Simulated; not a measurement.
**In3TeF: response properties**

The task, for In3TeF: find the volume at zero pressure.

Program: an electronic-structure code. Level of theory: DFT PBE, scalar-relativistic, plane waves, PAW. These are calculated values, not measurements.

## Step 1: The system as given

Symmetry: Pm-3m, No. 221, cubic system. The conventional cell has a = 4.260 Å, b = 4.260 Å, c = 4.260 Å, α = 90.00°, β = 90.00°, γ = 90.00°. Te (site symmetry m-3m) has 12 In at 3.01 Å as nearest neighbours. F (site symmetry m-3m) has 6 In at 2.13 Å as nearest neighbours. Around In (site symmetry 4/mmm) lie 2 F at 2.13 Å and 4 Te at 3.01 Å and 8 In at 3.01 Å.

Coordinates:

```xyz
5
Lattice="4.2600 0.0000 0.0000 0.0000 4.2600 0.0000 0.0000 0.0000 4.2600" Properties=species:S:1:pos:R:3 pbc="T T T"
Te    0.0000    0.0000    0.0000
F     2.1300    2.1300    2.1300
In    2.1300    2.1300    0.0000
In    2.1300    0.0000    2.1300
In    0.0000    2.1300    2.1300
```

This is a trial structure built by rule; it need not be a known or stable form of this composition.

This is a trial structure, the antiperovskite prototype, and another one may lie lower.

## Step 2: Seeking zero pressure, try 1

input.yaml

```yaml
crystal:
  lattice:
    - [4.26, 0.0, 0.0]
    - [0.0, 4.26, 0.0]
    - [0.0, 0.0, 4.26]
  atoms:
    - { symbol: Te, position: [0.0, 0.0, 0.0] }
    - { symbol: F, position: [0.5, 0.5, 0.5] }
    - { symbol: In, position: [0.5, 0.5, 0.0] }
    - { symbol: In, position: [0.5, 0.0, 0.5] }
    - { symbol: In, position: [0.0, 0.5, 0.5] }
basis:
  ecutwfc: 420
kpoints:
  mp_grid: { grid: [4, 4, 4] }
hamiltonian:
  xc: pbe
scf:
  occupations: { method: gaussian, width: 0.05 }
output:
  forces: true
  stress: true
  eigenvalues: true
```

Launch:

```
$ dft run input.yaml --threads 1 --pin off --max-ram 1228MiB --backend cpu --events-out ev --progress --plain --runs-dir out
```

Log:

```text
[... 36 lines left out ...]
SCF 1 converged in 8 iterations: F = -24574.168287 eV  dr2 = 8.63e-9
SCF converged after 8 iterations
Free energy (F): -24574.168287 eV
Harris-Foulkes:  -24574.168287 eV  (|F-HF|=2.38e-9)
Internal energy: -24574.159160 eV  (E = F + TS)
E sigma→0 (E₀):  -24574.163724 eV
Entropy (-TS):   -0.009127 eV (-1.825 meV/atom)
Fermi energy:    18.161705 eV
--- Per-component energies (eV) ---
  E_band       = 63.937426
  E_kinetic    = 1150.752979
  E_local      = -3697.935151  (includes V_loc(G=0)·N_el)
  E_nonlocal   = 867.241839
  E_hartree    = 1806.719995
  E_xc         = -868.528622
  E_vxc        = -528.369171  (∫ρ·V_xc dr)
  E_paw        = -17319.510083  (= ΣΔE_a)
  E_vpaw       = -1341.194105  (= ΣTr[D̂ρ^β])
  E_aug_tail   = 0.001990  (compensation charges beyond the density's cutoff)
  E_ewald      = -6512.902108
  E_smearing   = -0.009127  (= −TS)
  E_closure    = -0.000000  (closes the sum)
  Σ components = -24574.168287   (vs F -24574.168287, Δ=0.00e0)
--- Forces (eV/Å), atoms counted from 1 ---
  atom   1  Te     0.00000000     0.00000000     0.00000000
  atom   2  F      0.00000000     0.00000000     0.00000000
  atom   3  In     0.00000000    -0.00000000     0.00000000
  atom   4  In    -0.00000000    -0.00000000    -0.00000000
  atom   5  In     0.00000000     0.00000000    -0.00000000
  max |Σ_I F_I| component: 4.63e-29 eV/Å
--- Stress (GPa, compression-positive) ---
       71.198726       0.000000       0.000000
        0.000000      71.198726       0.000000
        0.000000       0.000000      71.198726
  P = ⅓ Tr σ = 71.1987 GPa (711.987 kbar)
--- Band table (eV; the first three rows and the last of 10) ---
  k-point 0: bands = ["-20.4237", "-20.4237", "-20.4237", "-20.4211", "-20.4211", "-11.1452", "1.7861", "1.7861", "1.7861", "1.9239", "2.2293", "2.2293", "2.5701", "2.5701", "2.5891", "2.5891", "2.5891", "2.9534", "2.9534", "2.9534", "2.9970", "4.2093", "6.8502", "6.8502", "6.8502", "12.6404", "12.9265", "12.9265", "12.9265", "15.1085", "15.1085", "21.6911", "21.6911", "21.6911", "21.9217", "21.9217", "21.9217", "24.3691"]
  k-point 1: bands = ["-20.4237", "-20.4237", "-20.4236", "-20.4210", "-20.4200", "-11.0867", "1.8109", "1.8959", "1.8959", "1.9767", "2.2186", "2.3334", "2.3820", "2.5393", "2.5393", "2.5623", "2.5715", "2.7306", "2.7306", "2.9147", "2.9535", "3.8443", "7.0868", "7.0868", "7.4635", "9.9678", "13.3139", "13.3139", "14.4794", "15.4956", "17.9010", "19.4594", "19.5271", "19.5271", "20.9989", "22.0867", "22.0867", "24.5762"]
  k-point 2: bands = ["-20.4237", "-20.4237", "-20.4236", "-20.4209", "-20.4189", "-11.0268", "1.6230", "1.8375", "2.2089", "2.2089", "2.2172", "2.2172", "2.2481", "2.4966", "2.5337", "2.5622", "2.5908", "2.5908", "2.6655", "2.7841", "2.9537", "3.5687", "7.3122", "7.3122", "8.1816", "8.4136", "13.8405", "13.8405", "15.5033", "16.3095", "17.6287", "18.0573", "18.0573", "18.9399", "22.4103", "22.4103", "23.6292", "24.2981"]
  k-point 9: bands = ["-20.4246", "-20.4246", "-20.4246", "-20.4179", "-20.4179", "-10.7856", "1.1936", "1.1936", "1.1936", "1.5625", "2.2289", "2.2289", "2.2289", "2.3885", "2.3885", "2.3885", "2.7026", "2.7026", "2.9381", "2.9381", "2.9381", "6.2904", "7.9218", "7.9218", "7.9218", "10.5329", "10.5329", "10.5329", "15.1469", "15.1469", "15.1469", "17.0192", "23.1896", "23.1896", "23.1896", "26.8062", "26.8062", "27.5202"]
```

Wall time 4.4 s (1 thread of Arm Neoverse N1, shared host); peak memory 0.36 GiB.

## Step 3: Coarse point 2 of the search for the rest volume

Changes to input.yaml since step 2:

```diff
@@ -2,5 +2,5 @@
   lattice:
-    - [4.26, 0.0, 0.0]
-    - [0.0, 4.26, 0.0]
-    - [0.0, 0.0, 4.26]
+    - [4.5889458898, 0.0, 0.0]
+    - [0.0, 4.5889458898, 0.0]
+    - [0.0, 0.0, 4.5889458898]
   atoms:
```

Launch:

```
$ dft run input.yaml --threads 1 --pin off --max-ram 1228MiB --backend cpu --events-out ev --progress --plain --runs-dir out
```

Log:

```text
[... 36 lines left out ...]
SCF 1 converged in 7 iterations: F = -24579.702470 eV  dr2 = 6.10e-9
SCF converged after 7 iterations
Free energy (F): -24579.702470 eV
Harris-Foulkes:  -24579.702470 eV  (|F-HF|=6.98e-10)
Internal energy: -24579.699112 eV  (E = F + TS)
E sigma→0 (E₀):  -24579.700791 eV
Entropy (-TS):   -0.003358 eV (-0.672 meV/atom)
Fermi energy:    13.627651 eV
--- Per-component energies (eV) ---
  E_band       = -164.370440
  E_kinetic    = 1126.735515
  E_local      = -4393.866613  (includes V_loc(G=0)·N_el)
  E_nonlocal   = 863.186678
  E_hartree    = 2046.151695
  E_xc         = -861.017509
  E_vxc        = -517.825506  (∫ρ·V_xc dr)
  E_paw        = -17314.848154  (= ΣΔE_a)
  E_vpaw       = -1334.903319  (= ΣTr[D̂ρ^β])
  E_aug_tail   = 0.002016  (compensation charges beyond the density's cutoff)
  E_ewald      = -6046.042740
  E_smearing   = -0.003358  (= −TS)
  E_closure    = -0.000000  (closes the sum)
  Σ components = -24579.702470   (vs F -24579.702470, Δ=0.00e0)
--- Forces (eV/Å), atoms counted from 1 ---
  atom   1  Te    -0.00000000    -0.00000000     0.00000000
  atom   2  F      0.00000000    -0.00000000    -0.00000000
  atom   3  In    -0.00000000     0.00000000    -0.00000000
  atom   4  In    -0.00000000    -0.00000000     0.00000000
  atom   5  In     0.00000000    -0.00000000    -0.00000000
  max |Σ_I F_I| component: 8.34e-29 eV/Å
--- Stress (GPa, compression-positive) ---
       27.172781       0.000000       0.000000
        0.000000      27.172781       0.000000
        0.000000       0.000000      27.172781
  P = ⅓ Tr σ = 27.1728 GPa (271.728 kbar)
--- Band table (eV; the first three rows and the last of 10) ---
  k-point 0: bands = ["-24.1480", "-24.1480", "-24.1480", "-24.1471", "-24.1471", "-13.3538", "-1.8433", "-1.8433", "-1.8433", "-1.5917", "-1.5917", "-1.5224", "-1.4063", "-1.4063", "-1.4063", "-1.3989", "-1.3989", "-1.1999", "-1.1999", "-1.1999", "-1.1903", "0.7352", "4.4912", "4.4912", "4.4912", "7.7878", "9.5403", "9.5403", "9.5403", "10.6660", "10.6660", "16.8285", "16.8285", "16.8285", "17.0675", "17.0675", "17.0675"]
  k-point 1: bands = ["-24.1480", "-24.1480", "-24.1480", "-24.1471", "-24.1468", "-13.3263", "-1.8306", "-1.7708", "-1.7708", "-1.6259", "-1.5798", "-1.5372", "-1.4227", "-1.4227", "-1.4209", "-1.4193", "-1.3980", "-1.3081", "-1.3081", "-1.2345", "-1.1998", "0.7626", "4.5851", "4.6087", "4.6087", "6.3944", "9.8053", "9.8053", "9.9242", "10.9711", "12.9955", "15.1036", "15.1549", "15.1549", "16.1036", "17.1253", "17.1253"]
  k-point 2: bands = ["-24.1480", "-24.1480", "-24.1480", "-24.1471", "-24.1465", "-13.2984", "-1.8170", "-1.7989", "-1.5861", "-1.5861", "-1.5751", "-1.5658", "-1.5658", "-1.4526", "-1.4332", "-1.4012", "-1.4005", "-1.4005", "-1.3659", "-1.3048", "-1.1998", "0.8304", "4.7266", "4.7266", "4.7767", "5.3366", "10.1538", "10.1538", "10.7280", "11.4588", "13.7449", "13.8124", "13.9881", "13.9881", "17.3703", "17.3703", "18.2678"]
  k-point 9: bands = ["-24.1483", "-24.1483", "-24.1483", "-24.1461", "-24.1461", "-13.1870", "-2.0068", "-2.0068", "-2.0068", "-1.8629", "-1.6137", "-1.6137", "-1.6137", "-1.4885", "-1.4885", "-1.4885", "-1.3460", "-1.3460", "-1.2156", "-1.2156", "-1.2156", "2.1597", "4.6890", "4.6890", "4.6890", "7.6934", "7.6934", "7.6934", "10.6976", "10.6976", "10.6976", "12.7638", "17.7114", "17.7114", "17.7114", "21.2223", "21.2223"]
```

Wall time 4.8 s (1 thread of Arm Neoverse N1, shared host); peak memory 0.37 GiB.

## Step 4: Seeking zero pressure, try 3

Changes to input.yaml since step 3:

```diff
@@ -2,5 +2,5 @@
   lattice:
-    - [4.5889458898, 0.0, 0.0]
-    - [0.0, 4.5889458898, 0.0]
-    - [0.0, 0.0, 4.5889458898]
+    - [4.9120376462, 0.0, 0.0]
+    - [0.0, 4.9120376462, 0.0]
+    - [0.0, 0.0, 4.9120376462]
   atoms:
```

Launch:

```
$ dft run input.yaml --threads 1 --pin off --max-ram 1228MiB --backend cpu --events-out ev --progress --plain --runs-dir out
```

Log:

```text
[... 37 lines left out ...]
SCF 1 converged in 8 iterations: F = -24581.873563 eV  dr2 = 1.59e-9
SCF converged after 8 iterations
Free energy (F): -24581.873563 eV
Harris-Foulkes:  -24581.873563 eV  (|F-HF|=6.11e-10)
Internal energy: -24581.869869 eV  (E = F + TS)
E sigma→0 (E₀):  -24581.871716 eV
Entropy (-TS):   -0.003694 eV (-0.739 meV/atom)
Fermi energy:    10.059066 eV
--- Per-component energies (eV) ---
  E_band       = -338.778018
  E_kinetic    = 1111.451110
  E_local      = -5006.915911  (includes V_loc(G=0)·N_el)
  E_nonlocal   = 861.470893
  E_hartree    = 2268.510450
  E_xc         = -855.436056
  E_vxc        = -509.994853  (∫ρ·V_xc dr)
  E_paw        = -17312.591012  (= ΣΔE_a)
  E_vpaw       = -1331.812499  (= ΣTr[D̂ρ^β])
  E_aug_tail   = 0.001883  (compensation charges beyond the density's cutoff)
  E_ewald      = -5648.361226
  E_smearing   = -0.003694  (= −TS)
  E_closure    = 0.000000  (closes the sum)
  Σ components = -24581.873563   (vs F -24581.873563, Δ=0.00e0)
--- Forces (eV/Å), atoms counted from 1 ---
  atom   1  Te    -0.00000000     0.00000000     0.00000000
  atom   2  F      0.00000000    -0.00000000    -0.00000000
  atom   3  In     0.00000000     0.00000000     0.00000000
  atom   4  In     0.00000000    -0.00000000     0.00000000
  atom   5  In     0.00000000    -0.00000000    -0.00000000
  max |Σ_I F_I| component: 1.61e-28 eV/Å
--- Stress (GPa, compression-positive) ---
        8.014967      -0.000000       0.000000
       -0.000000       8.014967       0.000000
        0.000000       0.000000       8.014967
  P = ⅓ Tr σ = 8.0150 GPa (80.150 kbar)
--- Band table (eV; the first three rows and the last of 10) ---
  k-point 0: bands = ["-26.9410", "-26.9410", "-26.9410", "-26.9402", "-26.9402", "-15.0634", "-4.7584", "-4.7584", "-4.7584", "-4.6199", "-4.6199", "-4.5313", "-4.5203", "-4.5203", "-4.5203", "-4.4974", "-4.4974", "-4.4066", "-4.4001", "-4.4001", "-4.4001", "-1.5385", "2.7731", "2.7731", "2.7731", "4.4002", "7.0584", "7.0584", "7.0584", "7.2824", "7.2824", "13.0104", "13.0104", "13.0104", "13.5448", "13.5448", "13.5448", "15.9234"]
  k-point 1: bands = ["-26.9410", "-26.9410", "-26.9410", "-26.9402", "-26.9401", "-15.0504", "-4.7519", "-4.7140", "-4.7140", "-4.6167", "-4.5912", "-4.5893", "-4.5268", "-4.5262", "-4.5262", "-4.5057", "-4.4969", "-4.4564", "-4.4564", "-4.4308", "-4.4001", "-1.4536", "2.6303", "2.8409", "2.8409", "3.7516", "6.7264", "7.2542", "7.2542", "7.4930", "9.3635", "11.8827", "11.8827", "11.9138", "12.4573", "13.4130", "13.4130", "16.3160"]
  k-point 2: bands = ["-26.9411", "-26.9411", "-26.9410", "-26.9402", "-26.9400", "-15.0373", "-4.7450", "-4.6697", "-4.6112", "-4.6081", "-4.6081", "-4.5913", "-4.5913", "-4.5468", "-4.5336", "-4.5147", "-4.5147", "-4.4979", "-4.4935", "-4.4690", "-4.4001", "-1.3542", "2.5432", "2.9093", "2.9093", "3.1244", "7.2800", "7.5052", "7.5052", "7.7727", "10.0715", "10.8946", "10.9565", "10.9565", "13.5982", "13.5982", "13.9730", "14.2725"]
  k-point 9: bands = ["-26.9411", "-26.9411", "-26.9411", "-26.9399", "-26.9399", "-14.9850", "-4.7774", "-4.7774", "-4.7774", "-4.7153", "-4.6404", "-4.6404", "-4.6404", "-4.5453", "-4.5453", "-4.5453", "-4.4882", "-4.4882", "-4.4148", "-4.4148", "-4.4148", "-0.7253", "2.5575", "2.5575", "2.5575", "5.6273", "5.6273", "5.6273", "7.3924", "7.3924", "7.3924", "9.6486", "13.6138", "13.6138", "13.6138", "16.9229", "16.9229", "17.3105"]
```

Run time: 6.7 s. Hardware: 1 thread of Arm Neoverse N1, shared host; peak memory 0.39 GiB.

[end of part 1 of 2]
